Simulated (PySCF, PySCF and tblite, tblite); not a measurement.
# C5H10FN: a path driven as ring inversion, and NMR exchange

Aim: the barrier and rate of ring inversion in C5H10FN (`CN1CC[C@H](F)C1`), and what it does to NMR lines.

Programs: PySCF 2.14.0 with density-fitted response routines of our own, and tblite 0.8.0. All values are computed, except where a source is named. Atoms count from 0 throughout.

## Step 1: The starting structure

17 atoms, charge 0, multiplicity 1; geometry from: force field or distance geometry start.

Bonds of the start (Å): C0–H7 1.10, C0–H8 1.09, C0–H9 1.09, C0–N1 1.47, C2–C3 1.53, C2–H10 1.09, C2–H11 1.10, C3–C4 1.50, C3–H12 1.12, C3–H13 1.09, C4–C6 1.53, C4–F5 1.37, C4–H14 1.10, C6–H15 1.08, C6–H16 1.10, N1–C2 1.46, N1–C6 1.46.

## Step 2: GFN2-xTB relaxation, start minimum

What the job is given:

```
{"job": {"xc": "GFN2-xTB", "basis": "xTB", "kind": "relax"}, "charge": 0, "multiplicity": 1}
C      2.092800     0.110600     0.217200
N      0.659700     0.093900     0.529300
C      0.025100    -1.158300     0.122600
C     -1.455500    -0.789500     0.235400
C     -1.510000     0.627000    -0.267700
F     -1.845700     0.596900    -1.599400
C     -0.082200     1.165900    -0.138700
H      2.538900     1.062500     0.549300
H      2.612900    -0.692900     0.748800
H      2.268800    -0.004800    -0.850700
H      0.278700    -1.997100     0.765800
H      0.255000    -1.417700    -0.917400
H     -1.763900    -0.824900     1.307400
H     -2.087600    -1.477600    -0.331400
H     -2.255200     1.243800     0.252200
H      0.320700     1.401000    -1.113500
H     -0.059600     2.073200     0.480800
```

Launch:

```sh
$ OMP_NUM_THREADS=1 python ens_run.py task.json out
```

The driver reads the study from task.json and runs its stages one after another.

Output:

```text
step      E/eV     max force
  0    -638.54953    1.474
  1    -638.60574    0.314
  2    -638.61356    0.257
  3    -638.62316    0.204
  4    -638.62780    0.186
  5    -638.63178    0.139
  6    -638.63342    0.090
  7    -638.63443    0.091
  8    -638.63510    0.060
  9    -638.63552    0.051
 10    -638.63574    0.045
 11    -638.63590    0.039
 12    -638.63609    0.036
 13    -638.63628    0.041
 14    -638.63644    0.041
 15    -638.63655    0.030
 16    -638.63665    0.025
 17    -638.63673    0.025
 18    -638.63681    0.022
 19    -638.63687    0.021
 20    -638.63691    0.018
 21    -638.63695    0.013
 22    -638.63698    0.013
 23    -638.63700    0.010
 24    -638.63701    0.009
 25    -638.63702    0.008
 26    -638.63704    0.009
 27    -638.63705    0.010
 28    -638.63706    0.012
 29    -638.63708    0.014
 30    -638.63710    0.014
 31    -638.63714    0.015
 32    -638.63720    0.020
 33    -638.63728    0.027
 34    -638.63738    0.031
 35    -638.63747    0.029
 36    -638.63755    0.025
 37    -638.63764    0.026
 38    -638.63772    0.028
 39    -638.63780    0.034
 40    -638.63788    0.030
 41    -638.63793    0.017
 42    -638.63798    0.013
 43    -638.63800    0.012
 44    -638.63802    0.010
 45    -638.63804    0.010
 46    -638.63805    0.010
 47    -638.63807    0.009
 48    -638.63808    0.010
 49    -638.63809    0.009
 50    -638.63811    0.011
 51    -638.63812    0.011
 52    -638.63814    0.009
 53    -638.63816    0.011
 54    -638.63817    0.010
 55    -638.63819    0.012
 56    -638.63821    0.013
 57    -638.63822    0.010
 58    -638.63823    0.007
 59    -638.63824    0.007
 60    -638.63825    0.007
 61    -638.63825    0.007
 62    -638.63826    0.008
 63    -638.63828    0.012
 64    -638.63830    0.017
 65    -638.63832    0.015
 66    -638.63834    0.010
 67    -638.63834    0.006
 68    -638.63835    0.006
 69    -638.63836    0.006
 70    -638.63836    0.006
 71    -638.63837    0.005
 72    -638.63837    0.006
 73    -638.63837    0.006
 74    -638.63838    0.005
 75    -638.63838    0.003
 76    -638.63838    0.002
```

Relaxing gained 0.089 eV and moved the atoms by 0.07 Å on average (rms).

## Step 3: Relaxed scan, ring torsion 4 driven

What the job is given:

```
{"job": {"xc": "GFN2-xTB", "basis": "xTB", "coordinate": [["t", [4, 6, 1, 2], 1.0]], "kind": "drive"}, "charge": 0, "multiplicity": 1}
C      2.089500     0.122488     0.245304
N      0.671013     0.084076     0.499910
C      0.026131    -1.158186     0.112884
C     -1.455396    -0.815638     0.233175
C     -1.517899     0.638572    -0.243584
F     -1.966457     0.695837    -1.550486
C     -0.071366     1.141805    -0.167374
H      2.485831     1.076303     0.590455
H      2.570051    -0.678732     0.804600
H      2.334646     0.004139    -0.822875
H      0.333350    -1.962325     0.782666
H      0.271599    -1.445764    -0.924290
H     -1.772768    -0.873853     1.272689
H     -2.092639    -1.453069    -0.376010
H     -2.222174     1.247605     0.330345
H      0.287510     1.317641    -1.195040
H      0.022069     2.071129     0.397722
```

Output:

```text
point  coordinate     E/eV
  0     16.300     -638.62248
  1      0.300     -638.59085
  2    -15.800     -638.55733
  3    -32.300     -638.62823
```

The highest point is number 2, 1.5 kcal/mol above the first.

## Step 4: Nudged elastic band, leg 1

Changed since step 3:

```diff
@@ -1,2 +1,2 @@
-{"job": {"xc": "GFN2-xTB", "basis": "xTB", "coordinate": [["t", [4, 6, 1, 2], 1.0]], "kind": "drive"}, "charge": 0, "multiplicity": 1}
+{"job": {"xc": "GFN2-xTB", "basis": "xTB", "kind": "neb"}, "charge": 0, "multiplicity": 1}
 C      2.089500     0.122488     0.245304
```

Output:

```text
image   E - E0 / eV
  0       0.0000
  1       0.0158
  2       0.0484
  3       0.0801
  4       0.0918
  5       0.0390
  6       0.0051
```

The highest point is number 4, 2.1 kcal/mol above the first.

## Step 5: Saddle search, leg 1

What the job is given:

```
{"job": {"xc": "GFN2-xTB", "basis": "xTB", "kind": "saddle"}, "charge": 0, "multiplicity": 1}
C      1.918055     0.077732    -0.354848
N      0.818491     0.089289     0.591637
C      0.015642    -1.137987     0.581622
C     -1.411579    -0.767782     0.124240
C     -1.250898     0.624318    -0.472824
F     -0.873178     0.544833    -1.801646
C     -0.112141     1.187790     0.380421
H      2.471305     1.010705    -0.252289
H      2.587930    -0.743502    -0.102185
H      1.599066    -0.031077    -1.399843
H      0.001394    -1.558564     1.591354
H      0.459607    -1.876301    -0.089462
H     -2.085892    -0.698720     0.977268
H     -1.819266    -1.477049    -0.592425
H     -2.161151     1.230296    -0.460931
H      0.378565     2.048839    -0.068383
H     -0.535951     1.477180     1.348293
```

Output:

```text
step      E/eV     max force
  0    -638.54655   0.0576
  1    -638.55384   0.0840
  2    -638.55391   0.1026
  3    -638.55529   0.0744
  4    -638.55497   0.0491
  5    -638.55517   0.0135
  6    -638.55515   0.0030
lowest wavenumbers (cm-1): -77.9 108.6 227.9 341.2 366.9 380.2
```

Point group C1; 1 imaginary mode, 78i cm⁻¹, carried by C0, C2, H11, H10. Steps downhill from it reached both ends.

## Step 6: Shieldings, start: PBE0/pcSseg-1

What the job is given:

```
{"job": {"kind": "nmr", "xc": "PBE0", "basis": "pcSseg-1", "pop": false}, "charge": 0, "multiplicity": 1}
C      2.089500     0.122488     0.245304
N      0.671013     0.084076     0.499910
C      0.026131    -1.158186     0.112884
C     -1.455396    -0.815638     0.233175
C     -1.517899     0.638572    -0.243584
F     -1.966457     0.695837    -1.550486
C     -0.071366     1.141805    -0.167374
H      2.485831     1.076303     0.590455
H      2.570051    -0.678732     0.804600
H      2.334646     0.004139    -0.822875
H      0.333350    -1.962325     0.782666
H      0.271599    -1.445764    -0.924290
H     -1.772768    -0.873853     1.272689
H     -2.092639    -1.453069    -0.376010
H     -2.222174     1.247605     0.330345
H      0.287510     1.317641    -1.195040
H      0.022069     2.071129     0.397722
```

Output:

```text
coarse grid: 13784 points
cycle   1  E = -350.5983896077  dE =  8.461e-01  |g| = 5.157e-01  |ddm| = 3.521e+00
cycle   2  E = -350.5763606490  dE =  2.203e-02  |g| = 6.699e-01  |ddm| = 8.851e-01
cycle   3  E = -350.6495737621  dE = -7.321e-02  |g| = 6.270e-02  |ddm| = 4.844e-01
cycle   4  E = -350.6501620243  dE = -5.883e-04  |g| = 2.792e-02  |ddm| = 5.856e-02
cycle   5  E = -350.6503304020  dE = -1.684e-04  |g| = 5.053e-03  |ddm| = 2.451e-02
cycle   6  E = -350.6503353662  dE = -4.964e-06  |g| = 1.782e-03  |ddm| = 5.763e-03
final grid: 132360 points
cycle   7  E = -350.6977391138  dE = -4.227e-05  |g| = 9.751e-03  |ddm| = 3.128e-02
cycle   8  E = -350.6977237160  dE =  1.540e-05  |g| = 1.313e-02  |ddm| = 2.011e-02
cycle   9  E = -350.6977621598  dE = -3.844e-05  |g| = 1.337e-03  |ddm| = 1.136e-02
cycle  10  E = -350.6977624712  dE = -3.113e-07  |g| = 2.235e-04  |ddm| = 1.032e-03
cycle  11  E = -350.6977624793  dE = -8.120e-09  |g| = 5.027e-05  |ddm| = 1.763e-04
cycle  12  E = -350.6977624797  dE = -4.462e-10  |g| = 2.075e-05  |ddm| = 5.728e-05
converged SCF energy = -350.6977624797

GIAO shielding tensors (ppm)
atom      isotropic    diamagn.    paramagn.     s11        s22        s33       span
  0 C      143.570     245.162    -101.592    110.827    134.232    185.651     74.824
  1 N      212.284     324.065    -111.781    143.004    232.128    261.718    118.714
  2 C      129.447     247.928    -118.481    100.851    116.348    171.143     70.292
  3 C      148.007     248.580    -100.572    123.836    153.534    166.653     42.818
  4 C       89.166     245.625    -156.459     53.418     81.436    132.644     79.226
  5 F      366.310     473.018    -106.708    316.005    367.470    415.454     99.450
  6 C      119.900     247.540    -127.640     87.153    116.551    155.994     68.841
  7 H       29.111      29.088       0.022     24.492     26.363     36.477     11.985
  8 H       29.056      29.202      -0.146     24.425     26.390     36.354     11.929
  9 H       29.851      29.505       0.346     26.294     27.469     35.789      9.494
 10 H       28.878      30.869      -1.991     24.543     26.780     35.311     10.768
 11 H       29.467      31.415      -1.948     25.517     28.623     34.261      8.744
 12 H       29.627      30.178      -0.550     25.121     27.567     36.194     11.073
 13 H       29.722      29.363       0.360     26.105     27.189     35.873      9.768
 14 H       26.371      29.566      -3.195     22.964     26.043     30.106      7.142
 15 H       29.522      30.896      -1.374     25.500     29.261     33.803      8.303
 16 H       28.171      30.448      -2.278     24.182     26.622     33.708      9.526
```

It took 16 s on 1 thread of INTEL XEON PLATINUM 8581C at 2.30GHz, shared host; peak memory 0.77 GiB.

In short: HOMO -6.31 eV, LUMO 1.37 eV; dipole 1.32 D.

(Continued in part 2 of 2.)

Hardware for the timed runs behind this: one thread of Intel Xeon Platinum 8581C. The machines were shared with other jobs.
